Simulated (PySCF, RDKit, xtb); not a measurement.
# [BSiF2]−: a search for the lowest isomer

Only the formula [BSiF2]− is given (charge -1). Aim: find the structure of lowest free energy at 298.15 K, then its properties.

Plan: many cheap relaxations first (GFN2-xTB), then density-functional screening, relaxation at B3LYP-D3(BJ)/def2-SVPD, vibrations (at GFN2-xTB) and a final energy. The numbers are computed, not measured.

1 further run of the same task is left out (it didn't finish).

## (1) Candidates

All bonding patterns within simple valence rules are listed by program: one Lewis structure each, at most two rings and one unusual centre or charged pair. O–O, O–halogen and N–halogen bonds and N–N–N chains are not drawn. That gives 4 candidates.

```csv
label,SMILES,spin
c414,F[B-](F)=[Si],singlet
c571,F[B-]#[Si]F,singlet
c675,F[B-](F)=[Si],triplet
c837,B#[Si-](F)F,singlet
```

Candidates are built by distance geometry, with a force field where one applies, in up to four conformers (letters a to d). 14 starts with atoms placed at random are added, to find patterns that the rules miss.

## (2) First filter: tight binding

All 19 starts are relaxed the same way. One of them, c302 (atoms placed at random), in full:

The input, start.xyz:

```xyz
4
c302
B      1.062080    -0.767840    -0.115370
F     -0.359460    -0.929930    -0.978660
F      0.674930    -0.800910     1.498370
Si     1.118990     0.509020    -1.283650
```

On the command line:

```
$ xtb start.xyz --gfn 2 --opt --chrg -1
```

Output (excerpt; [...] marks lines left out):

```text
* xtb version 6.7.1
[...]
          :  # basis functions                  22          :
[...]
          :  # electrons                        22          :
[...]
          :  Hamiltonian                  GFN2-xTB          :
[...]
          :  net charge                         -1          :
          :  unpaired electrons                  0          :
[...]
   *** convergence criteria satisfied after 15 iterations ***
[...]
   *** GEOMETRY OPTIMIZATION CONVERGED AFTER 12 ITERATIONS ***
[...]
   *** convergence criteria satisfied after 3 iterations ***
[...]
         ::                     SUMMARY                     ::
         :::::::::::::::::::::::::::::::::::::::::::::::::::::
         :: total energy             -12.580203335964 Eh    ::
         :: gradient norm              0.000435307103 Eh/a0 ::
         :: HOMO-LUMO gap              1.156545328020 eV    ::
         ::.................................................::
         :: SCC energy               -12.616566679606 Eh    ::
         :: -> isotropic ES            0.190843303429 Eh    ::
         :: -> anisotropic ES         -0.013431792946 Eh    ::
         :: -> anisotropic XC         -0.019516299121 Eh    ::
         :: -> dispersion             -0.001891046417 Eh    ::
         :: repulsion energy           0.036363343642 Eh    ::
         :: add. restraining           0.000000000000 Eh    ::
         :: total charge              -1.000000000000 e     ::
         :::::::::::::::::::::::::::::::::::::::::::::::::::::
[...]
        11        2.0000           -0.0651542              -1.7729 (HOMO)
        12                         -0.0226519              -0.6164 (LUMO)
[...]
     #   Z          covCN         q      C6AA      α(0)
     1   5 B        2.395     0.378    20.599     8.402
     2   9 F        0.720    -0.463    14.353     4.474
     3   9 F        0.721    -0.463    14.357     4.475
     4  14 Si       0.957    -0.451   278.469    36.258
[...]
     #   Z sym  total        # sym  WBO       # sym  WBO       # sym  WBO
 ---------------------------------------------------------------------------
     1   5 B    3.285 --     4 Si   1.620     2 F    0.832     3 F    0.832
     2   9 F    0.879 --     1 B    0.832
     3   9 F    0.879 --     1 B    0.832
     4  14 Si   1.666 --     1 B    1.620
 ---------------------------------------------------------------------------
[...]
molecular dipole:
                 x           y           z       tot (Debye)
 q only:       -1.196       0.921       0.428
   full:       -2.073      -0.175       1.304       6.241
molecular quadrupole (traceless):
[...]
          | TOTAL ENERGY              -12.580203335964 Eh   |
          | GRADIENT NORM               0.000435307103 Eh/α |
          | HOMO-LUMO GAP               1.156545328020 eV   |
           -------------------------------------------------
[...]
```

Hardware: 2 threads of Intel Xeon 6975P-C (Granite Rapids), shared host.

## (3) What the search left

15 of the 19 relaxations converged; the search merged 10 into others by its test of bonds and energy. 5 distinct structures remain:

```csv
label,start,SMILES after,spin,energy (kcal/mol),note
c638,random and drawn,F[B-](F)=[Si],singlet,0.0,
c158,random,F[B-]#[Si]F,singlet,13.7,
c675b,drawn,F[B-](F)=[Si],triplet,19.9,
c837a,drawn,B#[Si-](F)F,singlet,32.3,
c702,random,[F][B][F].[Si] ‡,singlet,72.1,fell apart
```

‡ marks the bonded skeleton alone, with all bonds drawn single: no Lewis structure was assigned that passes a check against the bond lengths.

GFN2-xTB has no spin polarisation, so it can't rank spin states and is rough for open shells.

## (4) Screening with a density functional

A choice of the minima (the low ones first, few conformers of a pattern, up to a cap) and the lowest that fell apart get a single point at r2SCAN-D4/def2-SVPD on the tight-binding geometry, and one at HF/STO-3G for comparison. Some singlets are also tried as triplets at the same geometry (label ending in t). The first, c638:

The input, calc.py:

```python
# F[B-](F)=[Si]
from pyscf import gto, dft

mol = gto.M(
    atom='''
B        0.599001      -0.363371      -0.386246
F        1.791750      -0.489875      -1.126734
F        0.932957      -0.357419       0.982510
Si      -1.087817      -0.232936      -1.081450
''',
    charge=-1,
    verbose=3,
    max_memory=3720,
    basis='def2-svpd',
)

mf = dft.RKS(mol)
mf.xc = 'r2scan'
mf = mf.density_fit(auxbasis='def2-universal-jkfit')
mf.max_cycle = 100
mf.conv_tol = 1e-09
mf.grids.level = 3
mf.disp = 'd4'
mf.kernel()
if not mf.converged:
    mf = mf.newton().run(mf.mo_coeff, mf.mo_occ)

etot = mf.e_tot
print('E = %.10f Eh' % etot)
```

On the command line:

```
$ OMP_NUM_THREADS=2 python calc.py
```

Output:

```text
converged SCF energy = -513.706873647553
E = -513.7068736476 Eh
```

Run time: 4.5 s. Hardware: 2 threads of Intel Xeon 6975P-C (Granite Rapids), shared host; peak memory 0.37 GiB.

Relative energies in kcal/mol, each column from its lowest structure that stays in one piece:

```csv
label,SMILES,spin,GFN2-xTB,HF/STO-3G,r2SCAN-D4/def2-SVPD
c675b,F[B-](F)=[Si],triplet,19.9,0.0,0.0
c638,F[B-](F)=[Si],singlet,0.0,19.1,11.8
c158,F[B-]#[Si]F,singlet,13.7,75.4,33.5
c158t,F[B-]#[Si]F,triplet,–,–,41.7
c837at,B#[Si-](F)F,triplet,–,–,58.4
c837a,B#[Si-](F)F,singlet,32.3,136.9,67.1
c702,[F][B][F].[Si] ‡,singlet,72.1,145.8,101.4
```

‡ marks the bonded skeleton alone, with all bonds drawn single: no Lewis structure was assigned that passes a check against the bond lengths.

## (5) Relaxing the best candidates

3 candidates are relaxed at B3LYP-D3(BJ)/def2-SVPD (chosen among the lowest in one piece, with other spins of them). The first, c675b:

The input, run.py:

```python
# F[B-](F)=[Si]
from pyscf import gto, dft
from pyscf.geomopt.geometric_solver import kernel as optimise

mol = gto.M(
    atom='B -2.628519 -0.133884 1.069574; F -1.671761 -0.000380 0.064808; F -2.432808 -1.396181 1.631938; Si -3.903434 1.110286 1.559971',
    spin=2,
    basis='def2-svpd',
    verbose=3,
    max_memory=3720,
    charge=-1,
)

myscf = dft.UKS(mol, xc='b3lyp')
myscf = myscf.density_fit(auxbasis='def2-universal-jkfit')
myscf.conv_tol = 1e-09
myscf.disp = 'd3bj'
myscf.grids.level = 3
myscf.max_cycle = 100
converged, mol_eq = optimise(myscf, maxsteps=120, convergence_set='GAU')
print('converged:', converged)
print(mol_eq.tostring())

myscf.reset(mol_eq)
mol = mol_eq
myscf.kernel()
if not myscf.converged:
    myscf = myscf.newton().run(myscf.mo_coeff, myscf.mo_occ)
energy = myscf.e_tot
print('E = %.10f Eh' % energy)
```

On the command line:

```
$ OMP_NUM_THREADS=2 python run.py
```

Output:

```text
#|     Arguments passed to driver run_optimizer():      |#
convergence_set           GAU
maxiter                   120
----------------------------------------------------------
Custom engine selected.
Bonds will be generated from interatomic distances less than 1.20 times sum of covalent radii
12 internal coordinates being used (instead of 12 Cartesians)
Internal coordinate system (atoms numbered from 1):
Distance 1-2
Distance 1-3
Distance 1-4
Angle 2-1-4
Angle 3-1-4
Out-of-Plane 1-2-3-4
Translation-X 1-4
Translation-Y 1-4
Translation-Z 1-4
Rotation-A 1-4
Rotation-B 1-4
Rotation-C 1-4
> ===== Optimization Info: ====
> Job type: Energy minimization
> Maximum number of optimization cycles: 120
> Initial / maximum trust radius (Angstrom): 0.100 / 0.300
> Convergence Criteria:
> Will converge when all 5 criteria are reached:
>  |Delta-E| < 1.00e-06
>  RMS-Grad  < 3.00e-04
>  Max-Grad  < 4.50e-04
>  RMS-Disp  < 1.20e-03
>  Max-Disp  < 1.80e-03
> === End Optimization Info ===

Geometry optimization cycle 1
Cartesian coordinates (Angstrom)
 Atom        New coordinates             dX        dY        dZ
   B  -2.628519  -0.133884   1.069574    0.000000  0.000000  0.000000
   F  -1.671761  -0.000380   0.064808    0.000000  0.000000  0.000000
   F  -2.432808  -1.396181   1.631938    0.000000  0.000000  0.000000
  Si  -3.903434   1.110286   1.559971    0.000000  0.000000  0.000000

WARN: Mole.unit (angstrom) is changed to Bohr

WARN: HOMO -0.146158591409434 >= LUMO -0.176076882363144

converged SCF energy = -513.87641076599  <S^2> = 2.0070563  2S+1 = 3.0047005
--------------- DFUKS_Scanner gradients ---------------
         x                y                z
0 B    -0.0441723261     0.0437759392     0.0166642228
1 F     0.0024918348    -0.0008976779    -0.0022934511
2 F     0.0014411174    -0.0038331113     0.0009337149
3 Si     0.0405174093    -0.0395789717    -0.0155757332
----------------------------------------------
cycle 1: E = -513.876410766  dE = -513.876  norm(grad) = 0.0873264
Step    0 : Gradient = 4.366e-02/6.438e-02 (rms/max) Energy = -513.8764107660
Hessian Eigenvalues: 4.50000e-02 5.00000e-02 5.00000e-02 ... 2.50000e-01 4.63424e-01 4.66584e-01

Geometry optimization cycle 2
Cartesian coordinates (Angstrom)
 Atom        New coordinates             dX        dY        dZ
   B  -2.604241  -0.157175   1.060215    0.024278 -0.023291 -0.009359
   F  -1.651619  -0.007171   0.058873    0.020142 -0.006791 -0.005935
   F  -2.419292  -1.412237   1.631197    0.013516 -0.016056 -0.000741
  Si  -3.973140   1.179023   1.587489   -0.069706  0.068737  0.027518
converged SCF energy = -513.884521020475  <S^2> = 2.0069191  2S+1 = 3.0046092
--------------- DFUKS_Scanner gradients ---------------
         x                y                z
0 B    -0.0108126951     0.0105511521     0.0036366544
1 F     0.0044120364     0.0006518367    -0.0048187559
2 F     0.0009776241    -0.0061966479     0.0029902576
3 Si     0.0056443439    -0.0054373093    -0.0020717775
----------------------------------------------
cycle 2: E = -513.88452102  dE = -0.00811025  norm(grad) = 0.0199647
Step    1 : Displace = 5.540e-02/9.509e-02 (rms/max) Trust = 1.000e-01 (=) Grad = 9.982e-03/1.554e-02 (rms/max) E (change) = -513.8845210205 (-8.110e-03) Quality = 1.064
Hessian Eigenvalues: 4.50063e-02 4.99266e-02 5.00000e-02 ... 2.50477e-01 4.64455e-01 4.70268e-01

Geometry optimization cycle 3
Cartesian coordinates (Angstrom)
 Atom        New coordinates             dX        dY        dZ
   B  -2.597534  -0.154573   1.065969    0.006707  0.002602  0.005754
   F  -1.653531  -0.008867   0.067787   -0.001912 -0.001696  0.008914
   F  -2.418311  -1.405701   1.624914    0.000981  0.006536 -0.006283
  Si  -3.990020   1.193199   1.592290   -0.016880  0.014176  0.004802
converged SCF energy = -513.884876673899  <S^2> = 2.0068809  2S+1 = 3.0045838
--------------- DFUKS_Scanner gradients ---------------
         x                y                z
0 B    -0.0035106988     0.0043304230     0.0019159888
1 F     0.0012065844    -0.0012097285    -0.0012468903
2 F     0.0009937508    -0.0019224921    -0.0002262378
3 Si     0.0014862395    -0.0016658353    -0.0007391087
----------------------------------------------
cycle 3: E = -513.884876674  dE = -0.000355653  norm(grad) = 0.00703474
Step    2 : Displace = 1.171e-02/1.616e-02 (rms/max) Trust = 1.414e-01 (+) Grad = 3.517e-03/5.895e-03 (rms/max) E (change) = -513.8848766739 (-3.557e-04) Quality = 1.187
Hessian Eigenvalues: 4.47780e-02 4.90405e-02 5.00000e-02 ... 3.06923e-01 4.63321e-01 4.68940e-01

Geometry optimization cycle 4
Cartesian coordinates (Angstrom)
 Atom        New coordinates             dX        dY        dZ
   B  -2.603719  -0.163340   1.054711   -0.006185 -0.008766 -0.011259
   F  -1.651032   0.013807   0.078163    0.002498  0.022674  0.010377
   F  -2.424459  -1.395229   1.640086   -0.006148  0.010472  0.015172
  Si  -3.994540   1.203706   1.599886   -0.004520  0.010507  0.007596
converged SCF energy = -513.884826855092  <S^2> = 2.0068576  2S+1 = 3.0045682
--------------- DFUKS_Scanner gradients ---------------
         x                y                z
0 B     0.0020565627    -0.0044629900    -0.0029688595
1 F    -0.0004749780     0.0022987867     0.0002441345
2 F    -0.0011261020     0.0011156745     0.0018348231
3 Si    -0.0001909068     0.0009050302     0.0007388703
----------------------------------------------
cycle 4: E = -513.884826855  dE = 4.98188e-05  norm(grad) = 0.00676848
Step    3 : Displace = 1.507e-02/2.451e-02 (rms/max) Trust = 2.000e-01 (+) Grad = 3.384e-03/5.741e-03 (rms/max) E (change) = -513.8848268551 (+4.982e-05) Quality = -0.388
Hessian Eigenvalues: 4.40001e-02 4.99783e-02 5.00000e-02 ... 4.23985e-01 4.65007e-01 5.41642e-01

Geometry optimization cycle 5
Cartesian coordinates (Angstrom)
 Atom        New coordinates             dX        dY        dZ
   B  -2.602611  -0.155229   1.062996    0.001108  0.008111  0.008285
   F  -1.652503   0.006165   0.079405   -0.001471 -0.007642  0.001242
   F  -2.422344  -1.395750   1.632982    0.002115 -0.000521 -0.007104
  Si  -3.998724   1.204740   1.598783   -0.004183  0.001034 -0.001103
converged SCF energy = -513.884925156575  <S^2> = 2.0068609  2S+1 = 3.0045705
--------------- DFUKS_Scanner gradients ---------------
         x                y                z
0 B     0.0002766259    -0.0012055027    -0.0009772021
1 F    -0.0001060061     0.0000132388     0.0003352228
2 F     0.0002027833     0.0004817676     0.0001018633
3 Si    -0.0001134245     0.0003812401     0.0002981049
----------------------------------------------
cycle 5: E = -513.884925157  dE = -9.83015e-05  norm(grad) = 0.00177176
Step    4 : Displace = 8.221e-03/1.131e-02 (rms/max) Trust = 7.536e-03 (-) Grad = 8.859e-04/1.576e-03 (rms/max) E (change) = -513.8849251566 (-9.830e-05) Quality = 1.011
Hessian Eigenvalues: 4.32557e-02 4.99755e-02 4.99965e-02 ... 4.19268e-01 4.65079e-01 6.05401e-01

Geometry optimization cycle 6
Cartesian coordinates (Angstrom)
 Atom        New coordinates             dX        dY        dZ
   B  -2.595706  -0.145053   1.076417    0.006905  0.010175  0.013421
   F  -1.657409   0.011252   0.079624   -0.004906  0.005088  0.000219
   F  -2.430684  -1.394570   1.633310   -0.008340  0.001180  0.000328
  Si  -4.004419   1.205024   1.596789   -0.005695  0.000284 -0.001994
converged SCF energy = -513.884910699374  <S^2> = 2.0068648  2S+1 = 3.0045731
--------------- DFUKS_Scanner gradients ---------------
         x                y                z
0 B     0.0015576178     0.0000715436     0.0007924806
1 F    -0.0005132071     0.0001432724    -0.0008148123
2 F    -0.0007217379    -0.0004111334     0.0000169828
3 Si    -0.0002545570    -0.0001965229    -0.0003066812
----------------------------------------------
cycle 6: E = -513.884910699  dE = 1.44572e-05  norm(grad) = 0.00221243
Step    5 : Displace = 9.133e-03/1.547e-02 (rms/max) Trust = 1.066e-02 (+) Grad = 1.106e-03/1.749e-03 (rms/max) E (change) = -513.8849106994 (+1.446e-05) Quality = -0.644
Hessian Eigenvalues: 3.56092e-02 4.99817e-02 4.99848e-02 ... 4.14299e-01 4.65114e-01 6.29113e-01

Geometry optimization cycle 7
Cartesian coordinates (Angstrom)
 Atom        New coordinates             dX        dY        dZ
   B  -2.602088  -0.145161   1.073246   -0.006381 -0.000108 -0.003171
   F  -1.655359   0.012529   0.084664    0.002050  0.001277  0.005040
   F  -2.428075  -1.391449   1.634620    0.002609  0.003121  0.001310
  Si  -4.005177   1.208038   1.599311   -0.000758  0.003014  0.002522
converged SCF energy = -513.884932741495  <S^2> = 2.0068644  2S+1 = 3.0045728
--------------- DFUKS_Scanner gradients ---------------
         x                y                z
0 B     0.0002537520     0.0001167306     0.0001849963
1 F    -0.0001101918    -0.0003103680    -0.0002102644
2 F     0.0000766130    -0.0001230055    -0.0001867231
3 Si    -0.0000268042    -0.0000651781    -0.0000752886
----------------------------------------------
cycle 7: E = -513.884932741  dE = -2.20421e-05  norm(grad) = 0.000575693
Step    6 : Displace = 4.762e-03/7.673e-03 (rms/max) Trust = 4.566e-03 (-) Grad = 2.878e-04/3.907e-04 (rms/max) E (change) = -513.8849327415 (-2.204e-05) Quality = 0.969
Hessian Eigenvalues: 3.26298e-02 4.99701e-02 4.99828e-02 ... 4.18527e-01 4.65125e-01 7.07701e-01

Geometry optimization cycle 8
Cartesian coordinates (Angstrom)
 Atom        New coordinates             dX        dY        dZ
   B  -2.606980  -0.140322   1.075996   -0.004892  0.004839  0.002750
   F  -1.655790   0.019829   0.092233   -0.000430  0.007299  0.007569
   F  -2.430953  -1.385618   1.638658   -0.002879  0.005831  0.004037
  Si  -4.009994   1.213049   1.602209   -0.004817  0.005011  0.002898
converged SCF energy = -513.884934038227  <S^2> = 2.0068641  2S+1 = 3.0045726
--------------- DFUKS_Scanner gradients ---------------
         x                y                z
0 B    -0.0000221488    -0.0000504937    -0.0000838952
1 F    -0.0000104929    -0.0003277816    -0.0000163064
2 F     0.0002444871     0.0000148648    -0.0001823277
3 Si     0.0000321102     0.0000027761     0.0000094505
----------------------------------------------
cycle 8: E = -513.884934038  dE = -1.29673e-06  norm(grad) = 0.000460719
Step    7 : Displace = 1.527e-03/2.592e-03 (rms/max) Trust = 6.458e-03 (+) Grad = 2.304e-04/3.284e-04 (rms/max) E (change) = -513.8849340382 (-1.297e-06) Quality = 0.225
Hessian Eigenvalues: 5.55482e-03 4.99457e-02 4.99836e-02 ... 4.17916e-01 4.65222e-01 7.55589e-01

Geometry optimization cycle 9
Cartesian coordinates (Angstrom)
 Atom        New coordinates             dX        dY        dZ
   B  -2.611998  -0.133694   1.080728   -0.005018  0.006627  0.004732
   F  -1.657311   0.029299   0.100800   -0.001521  0.009470  0.008567
   F  -2.435868  -1.378715   1.643986   -0.004914  0.006903  0.005328
  Si  -4.016210   1.218772   1.605376   -0.006215  0.005723  0.003167
converged SCF energy = -513.884934517083  <S^2> = 2.0068644  2S+1 = 3.0045728
--------------- DFUKS_Scanner gradients ---------------
         x                y                z
0 B    -0.0001171476    -0.0001735856    -0.0002257132
1 F     0.0000573486    -0.0001850503    -0.0000043838
2 F     0.0002282766     0.0000261447    -0.0000608823
3 Si     0.0001054614    -0.0000042237     0.0000315176
----------------------------------------------
cycle 9: E = -513.884934517  dE = -4.78856e-07  norm(grad) = 0.000448316
Step    8 : Displace = 7.956e-04/1.271e-03 (rms/max) Trust = 7.635e-04 (-) Grad = 2.242e-04/3.079e-04 (rms/max) E (change) = -513.8849345171 (-4.789e-07) Quality = 0.048
Hessian Eigenvalues: 5.55482e-03 4.99457e-02 4.99836e-02 ... 4.17916e-01 4.65222e-01 7.55589e-01
Converged! =D

converged: True
B          -2.61199765       -0.13369447        1.08072826
F          -1.65731095        0.02929919        0.10080028
F          -2.43586751       -1.37871541        1.64398604
Si         -4.01620958        1.21877191        1.60537594

WARN: HOMO -0.138106111666823 >= LUMO -0.159523944876859

converged SCF energy = -513.884934517108  <S^2> = 2.0068643  2S+1 = 3.0045727
E = -513.8849345171 Eh
```

It took 37 s on 2 threads of Intel Xeon 6975P-C (Granite Rapids), shared host; peak memory 0.82 GiB.

Energy change by step (eV): 0.0000, -0.2207, -0.2304, -0.2290, -0.2317, -0.2313, -0.2319, -0.2319, -0.2319.

After the run. Bond lengths: B1–F2 1.378 Å, B1–F3 1.378 Å, B1–Si4 2.019 Å. Angles: F2–B1–F3 108.0°, F2–B1–Si4 126.0°, F3–B1–Si4 126.0°.

## (6) The relaxed candidates

```csv
label,spin,r2SCAN-D4/def2-SVPD (kcal/mol),"B3LYP-D3(BJ)/def2-SVPD, relaxed (kcal/mol)",time
c675b,triplet,0.0,0.0,37 s
c638,singlet,11.8,7.9,32 s
c158,singlet,33.5,24.3,33 s
```

c675b: Bond lengths: B1–F2 1.378 Å, B1–F3 1.378 Å, B1–Si4 2.019 Å. Angles: F2–B1–F3 108.0°, F2–B1–Si4 126.0°, F3–B1–Si4 126.0°.

c638: Bond lengths: B1–F2 1.390 Å, B1–F3 1.390 Å, B1–Si4 1.947 Å. Angles: F2–B1–F3 109.6°, F2–B1–Si4 125.2°, F3–B1–Si4 125.2°.

c158: Bond lengths: B1–F2 1.339 Å, B1–Si4 1.892 Å, F3–Si4 1.748 Å. Angles: F2–B1–Si4 161.0°, B1–Si4–F3 105.4°.

[end of part 1 of 2]
